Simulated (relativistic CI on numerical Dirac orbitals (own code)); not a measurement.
# Ions with 58 electrons, Pt²⁰⁺ to Po²⁶⁺: levels along an isoelectronic sequence

Aim: follow the lowest levels of 58-electron ions as the nuclear charge grows, with one list of configurations.

Method: Dirac-Coulomb-Breit CI, KLI orbitals optimised for each configuration, model QED (radiative potential, 1s self-energy scaled to tabulated hydrogen-like ionisation energies). Code: relativistic CI on numerical Dirac orbitals (own code) version 2.

## 1. What is computed

```
electrons      : 58
ions           : Pt²⁰⁺, Au²¹⁺, Hg²²⁺, Tl²³⁺, Pb²⁴⁺, Bi²⁵⁺, Po²⁶⁺
configurations : [Kr] 4d10 4f10 5s2; [Kr] 4d10 4f12; [Xe] 4f4; [Kr] 4d10 4f11 5s; [Kr] 4d10 4f11 6s; [Kr] 4d9 4f12 5s; [Ar] 3d10 4s2 4p5 4d10 4f12 5s
```

## 2. Pt²⁰⁺ (Z = 78)

Input settings:

```ini
atom Pt  Z=78  charge=20  electrons=58
nucleus A=195  rms_radius_fm=5.4270
hamiltonian dirac-coulomb  breit=on  qed=on  c_scale=1
orbitals kli  potential=per-configuration
slater_scale 1
correlation none
mixing on
configurations
  [Kr] 4d10 4f10 5s2
  [Kr] 4d10 4f12
  [Xe] 4f4
  [Kr] 4d10 4f11 5s
  [Kr] 4d10 4f11 6s
  [Kr] 4d9 4f12 5s
  [Ar] 3d10 4s2 4p5 4d10 4f12 5s
end
```

Main fields of the result record, rounded:

```text
{
  "status": "converged",
  "levels [i, E_cm, J2, conf, term, w_term, jj, w_jj, g, tau_s]": [
    [0, 0, 12, "4p6 4d10 4f12", "3H", 0.9833, "4f7/2^6", 0.9339, 1.161, "-"],
    [1, 10967.548, 8, "4p6 4d10 4f12", "3F", 0.5939, "4f7/2^6", 0.9958, 1.134, 7778],
    [2, 26410.341, 10, "4p6 4d10 4f12", "3H", 0.9997, "4f5/2^5 4f7/2^7", 0.9997, 1.031, 0.002058],
    [3, 36243.496, 8, "4p6 4d10 4f12", "3H", 0.4348, "4f5/2^5 4f7/2^7", 0.9376, 0.9934, 0.005207],
    [4, 36553.971, 4, "4p6 4d10 4f12", "3F", 0.5788, "4f7/2^6", 0.7123, 0.8344, 70.44],
    [5, 39971.784, 6, "4p6 4d10 4f12", "3F", 0.9997, "4f5/2^5 4f7/2^7", 0.9997, 1.081, 0.002653],
    [6, 61070.799, 8, "4p6 4d10 4f12", "3H", 0.5051, "4f5/2^4 4f7/2^8", 0.9351, 0.914, 0.001165],
    [7, 68319.555, 4, "4p6 4d10 4f12", "3P", 0.4757, "4f5/2^5 4f7/2^7", 0.4678, 1.126, 0.001842],
    [8, 79578.747, 12, "4p6 4d10 4f12", "1I", 0.9833, "4f5/2^5 4f7/2^7", 0.9339, 0.9999, 0.003238],
    [9, 82267.62, 0, "4p6 4d10 4f12", "3P", 0.882, "4f7/2^6", 0.7638, "-", 0.8813],
    [10, 88663.711, 2, "4p6 4d10 4f12", "3P", 0.9996, "4f5/2^5 4f7/2^7", 0.9996, 1.498, 0.003505],
    [11, 96905.7, 4, "4p6 4d10 4f12", "3P", 0.4636, "4f5/2^4 4f7/2^8", 0.6798, 1.198, 0.001057],
    [12, 172431.05, 0, "4p6 4d10 4f12", "1S", 0.8816, "4f5/2^4 4f7/2^8", 0.7637, "-", 0.000264],
    [13, 202988.79, 16, "4p6 4d10 4f11 5s", "5I*", 0.9427, "4f7/2^5 5s", 0.8197, 1.24, "-"],
    [14, 215002.8, 14, "4p6 4d10 4f11 5s", "5I*", 0.5976, "4f7/2^5 5s", 0.6833, 1.153, 0.0006605],
    [15, 231675.61, 12, "4p6 4d10 4f11 5s", "5I*", 0.7466, "4f5/2^5 4f7/2^6 5s", 0.6291, 1.09, 0.0001868],
    [16, 233715.3, 10, "4p6 4d10 4f11 5s", "5F*", 0.3827, "4f7/2^5 5s", 0.8572, 1.203, 0.0001523],
    [17, 235358.2, 14, "4p6 4d10 4f11 5s", "3I*", 0.5853, "4f5/2^5 4f7/2^6 5s", 0.7735, 1.149, 0.0003402],
    [18, 238999.35, 8, "4p6 4d10 4f11 5s", "3H*", 0.2895, "4f7/2^5 5s", 0.7465, 0.9092, 9.715e-05],
    [19, 239219.05, 10, "4p6 4d10 4f11 5s", "5I*", 0.4046, "4f7/2^5 5s", 0.4866, 1.035, 8.389e-05],
    "... 20 more rows left out ..."
  ],
  "lines, the strongest and those to the lowest levels [upper, lower, type, S_au, A_per_s, branching]": [
    [1, 0, "E2", 0.06511, 0.0001286, 1],
    [2, 0, "M1", 10.63, 480.1, 0.988],
    [3, 1, "M1", 3.691, 178.6, 0.9302],
    [3, 2, "M1", 4.695, 13.38, 0.06966],
    [4, 1, "E2", 0.0578, 0.0142, 1],
    [5, 1, "M1", 3.998, 375.9, 0.9972],
    [6, 1, "M1", 0.05373, 20.26, 0.02361],
    [6, 2, "M1", 5.438, 678.6, 0.7909],
    [8, 0, "M1", 0.242, 253, 0.8193],
    [8, 2, "M1", 0.1784, 55.64, 0.1801]
  ],
  "n_levels_all": 743,
  "total_energy [Ha]": -18245.067248,
  "configurations [conf, odd, states, E_av_cm, breit_Ha, qed_Ha, corr_Ha]": [
    ["4p6 4d10 4f10 5s2", 0, 1001, 625892, 20.63, 14.16, "-"],
    ["4p6 4d10 4f12", 0, 91, 45382.2, 20.6, 14.13, "-"],
    ["4p6 4d10 4f4 5s2 5p6", 0, 1001, 6.77253e+06, 20.76, 14.18, "-"],
    ["4p6 4d10 4f11 5s", 1, 728, 301850, 20.61, 14.14, "-"],
    ["4p6 4d10 4f11 6s", 1, 728, 2.08635e+06, 20.6, 14.14, "-"],
    ["4p6 4d9 4f12 5s", 0, 1820, 2.34815e+06, 20.59, 14.14, "-"],
    ["4p5 4d10 4f12 5s", 1, 1092, 4.22907e+06, 20.55, 14.14, "-"]
  ],
  "radial 4p6 4d10 4f10 5s2 [Ha, bohr]": {"<r^-3>(4f)": 32.764, "<r^1>(4f)": 0.45606, "<r^2>(4f)": 0.24306, "<r^4>(4f)": 0.10355, "<r^6>(4f)": 0.069484, "F2(4f,4f)": 1.0214, "F4(4f,4f)": 0.65843, "F6(4f,4f)": 0.47909, "zeta(4f)": 0.039888}
}
```

It took 0.97 s on 1 thread, shared host.

## 3. Au²¹⁺ (Z = 79)

Changes to the settings of step 2:

```diff
@@ -1,3 +1,3 @@
-atom Pt  Z=78  charge=20  electrons=58
-nucleus A=195  rms_radius_fm=5.4270
+atom Au  Z=79  charge=21  electrons=58
+nucleus A=197  rms_radius_fm=5.4371
 hamiltonian dirac-coulomb  breit=on  qed=on  c_scale=1
```

From the record:

```text
{
  "status": "converged",
  "levels [i, E_cm, J2, conf, term, w_term, jj, w_jj, g, tau_s]": [
    [0, 0, 12, "4p6 4d10 4f12", "3H", 0.9818, "4f7/2^6", 0.937, 1.161, "-"],
    [1, 11240.533, 8, "4p6 4d10 4f12", "3F", 0.5957, "4f7/2^6", 0.9965, 1.135, 7719],
    [2, 29275.221, 10, "4p6 4d10 4f12", "3H", 0.9998, "4f5/2^5 4f7/2^7", 0.9998, 1.03, 0.001512],
    [3, 38392.891, 4, "4p6 4d10 4f12", "3F", 0.5447, "4f7/2^6", 0.7439, 0.851, 55.71],
    [4, 39563.535, 8, "4p6 4d10 4f12", "3H", 0.4191, "4f5/2^5 4f7/2^7", 0.9462, 0.9969, 0.003795],
    [5, 43307.421, 6, "4p6 4d10 4f12", "3F", 0.9998, "4f5/2^5 4f7/2^7", 0.9998, 1.08, 0.001955],
    [6, 67078.644, 8, "4p6 4d10 4f12", "3H", 0.5235, "4f5/2^4 4f7/2^8", 0.944, 0.9092, 0.0008695],
    [7, 72529.553, 4, "4p6 4d10 4f12", "3P", 0.4911, "4f5/2^5 4f7/2^7", 0.514, 1.127, 0.001474],
    [8, 84053.019, 12, "4p6 4d10 4f12", "1I", 0.9818, "4f5/2^5 4f7/2^7", 0.937, 1, 0.002539],
    [9, 85904.564, 0, "4p6 4d10 4f12", "3P", 0.8702, "4f7/2^6", 0.7792, "-", 0.8032],
    [10, 93637.621, 2, "4p6 4d10 4f12", "3P", 0.9998, "4f5/2^5 4f7/2^7", 0.9998, 1.498, 0.002637],
    [11, 103590.65, 4, "4p6 4d10 4f12", "1D", 0.455, "4f5/2^4 4f7/2^8", 0.707, 1.18, 0.0007848],
    [12, 181466.32, 0, "4p6 4d10 4f12", "1S", 0.8699, "4f5/2^4 4f7/2^8", 0.7792, "-", 0.0002085],
    [13, 278449.07, 16, "4p6 4d10 4f11 5s", "5I*", 0.9371, "4f7/2^5 5s", 0.8287, 1.239, "-"],
    "... 26 more rows left out ..."
  ],
  "n_levels_all": 743,
  "total_energy [Ha]": -18824.210742,
  "configurations [conf, odd, states, E_av_cm, breit_Ha, qed_Ha, corr_Ha]": [
    ["4p6 4d10 4f10 5s2", 0, 1001, 787645, 21.58, 14.84, "-"],
    ["4p6 4d10 4f12", 0, 91, 48536.2, 21.54, 14.81, "-"],
    ["4p6 4d10 4f4 5s2 5p6", 0, 1001, 7.64227e+06, 21.72, 14.87, "-"],
    ["4p6 4d10 4f11 5s", 1, 728, 382790, 21.56, 14.83, "-"],
    ["4p6 4d10 4f11 6s", 1, 728, 2.28815e+06, 21.55, 14.82, "-"],
    ["4p6 4d9 4f12 5s", 0, 1820, 2.49196e+06, 21.54, 14.83, "-"],
    ["4p5 4d10 4f12 5s", 1, 1092, 4.43977e+06, 21.5, 14.82, "-"]
  ]
}
```

Run time: 0.97 s. Hardware: 1 thread, shared host.

## 4. Hg²²⁺ (Z = 80)

Changes to the settings of step 3:

```diff
@@ -1,3 +1,3 @@
-atom Au  Z=79  charge=21  electrons=58
-nucleus A=197  rms_radius_fm=5.4371
+atom Hg  Z=80  charge=22  electrons=58
+nucleus A=202  rms_radius_fm=5.4648
 hamiltonian dirac-coulomb  breit=on  qed=on  c_scale=1
```

From the record:

```text
{
  "status": "converged",
  "levels [i, E_cm, J2, conf, term, w_term, jj, w_jj, g, tau_s]": [
    [0, 0, 12, "4p6 4d10 4f12", "3H", 0.9802, "4f7/2^6", 0.94, 1.161, "-"],
    [1, 11503.614, 8, "4p6 4d10 4f12", "3F", 0.5972, "4f7/2^6", 0.9971, 1.135, 7686],
    [2, 32343.737, 10, "4p6 4d10 4f12", "3H", 0.9998, "4f5/2^5 4f7/2^7", 0.9998, 1.03, 0.001121],
    [3, 40198.241, 4, "4p6 4d10 4f12", "3F", 0.5124, "4f7/2^6", 0.7727, 0.8673, 45.01],
    [4, 43080.331, 8, "4p6 4d10 4f12", "3H", 0.4048, "4f5/2^5 4f7/2^7", 0.9535, 1, 0.002796],
    [5, 46844.166, 6, "4p6 4d10 4f12", "3F", 0.9998, "4f5/2^5 4f7/2^7", 0.9998, 1.08, 0.001454],
    [6, 73502.984, 8, "4p6 4d10 4f12", "3H", 0.5401, "4f5/2^4 4f7/2^8", 0.9515, 0.9048, 0.0006546],
    [7, 76955.425, 4, "4p6 4d10 4f12", "3P", 0.5045, "4f5/2^5 4f7/2^7", 0.5578, 1.127, 0.001182],
    [8, 88703.352, 12, "4p6 4d10 4f12", "1I", 0.9802, "4f5/2^5 4f7/2^7", 0.94, 1, 0.002005],
    [9, 89542.458, 0, "4p6 4d10 4f12", "3P", 0.8579, "4f7/2^6", 0.7941, "-", 0.7324],
    [10, 98798.627, 2, "4p6 4d10 4f12", "3P", 0.9998, "4f5/2^5 4f7/2^7", 0.9998, 1.498, 0.001997],
    [11, 110671.63, 4, "4p6 4d10 4f12", "1D", 0.4651, "4f5/2^4 4f7/2^8", 0.7326, 1.163, 0.0005887],
    [12, 190833.75, 0, "4p6 4d10 4f12", "1S", 0.8577, "4f5/2^4 4f7/2^8", 0.7941, "-", 0.0001658],
    [13, 357233.33, 16, "4p6 4d10 4f11 5s", "5I*", 0.9312, "4f7/2^5 5s", 0.8374, 1.239, "-"],
    "... 26 more rows left out ..."
  ],
  "n_levels_all": 743,
  "total_energy [Ha]": -19414.428978,
  "configurations [conf, odd, states, E_av_cm, breit_Ha, qed_Ha, corr_Ha]": [
    ["4p6 4d10 4f10 5s2", 0, 1001, 956302, 22.56, 15.55, "-"],
    ["4p6 4d10 4f12", 0, 91, 51869.8, 22.52, 15.52, "-"],
    ["4p6 4d10 4f4 5s2 5p6", 0, 1001, 8.54435e+06, 22.71, 15.58, "-"],
    ["4p6 4d10 4f11 5s", 1, 728, 467303, 22.54, 15.53, "-"],
    ["4p6 4d10 4f11 6s", 1, 728, 2.49724e+06, 22.53, 15.52, "-"],
    ["4p6 4d9 4f12 5s", 0, 1820, 2.63955e+06, 22.52, 15.53, "-"],
    ["4p5 4d10 4f12 5s", 1, 1092, 4.65605e+06, 22.47, 15.53, "-"]
  ]
}
```

Run time: 0.95 s. Hardware: 1 thread, shared host.

[end of part 1 of 2]
